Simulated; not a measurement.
# Sr2Ir: the cost of one run

Method: DFT PBEsol, scalar-relativistic, plane waves, PAW.

## 1. The system as given

Symmetry: Fm-3m, No. 225, cubic system. Conventional cell: a = 7.224 Å, b = 7.224 Å, c = 7.224 Å, α = 90.00°, β = 90.00°, γ = 90.00°. Around Sr (site symmetry -43m) lie 4 Ir at 3.13 Å. Ir (site symmetry m-3m) is surrounded by 8 Sr at 3.13 Å.

Structure file:

```cif
data_structure
_symmetry_space_group_name_H-M 'Fm-3m'
_symmetry_Int_Tables_number 225
_cell_length_a 7.2245
_cell_length_b 7.2245
_cell_length_c 7.2245
_cell_angle_alpha 90.000
_cell_angle_beta 90.000
_cell_angle_gamma 90.000
_cell_volume 377.06
loop_
_atom_site_label
_atom_site_type_symbol
_atom_site_symmetry_multiplicity
_atom_site_Wyckoff_symbol
_atom_site_fract_x
_atom_site_fract_y
_atom_site_fract_z
_atom_site_occupancy
Sr1 Sr 8 c 0.25000 0.25000 0.75000 1
Ir1 Ir 4 a 0.00000 0.00000 0.00000 1
```

The structure comes from the Materials Project (structure only).

## 2. One atom moved

What differs from the listed cell: atom 1 (Sr) moved by 0.09 Å.

Contents of input.yaml:

```yaml
crystal:
  lattice:
    - [0.0, 3.61222778, 3.61222778]
    - [3.61222778, 0.0, 3.61222778]
    - [3.61222778, 3.61222778, 0.0]
  atoms:
    - { symbol: Sr, position: [0.7375423138, 0.7624576862, 0.7624576862] }
    - { symbol: Sr, position: [0.25, 0.25, 0.25] }
    - { symbol: Ir, position: [0.0, 0.0, 0.0] }
basis:
  ecutwfc: 420
kpoints:
  mp_grid: { grid: [10, 10, 10] }
hamiltonian:
  xc: pbesol
scf:
  occupations: { method: gaussian, width: 0.1 }
output:
  forces: true
  stress: true
  eigenvalues: true
  write_density: true
  write_potential: true
  elf: true
  volumetric_format: npy
```

Launch:

```console
$ dft run input.yaml --threads 1 --pin off --max-ram 1331MiB --backend cpu --events-out ev --progress --plain --runs-dir out
```

What time and memory should one allow on 1 thread of an x86-64 CPU, shared host?

About 78 s, with a peak of 0.61 GiB.
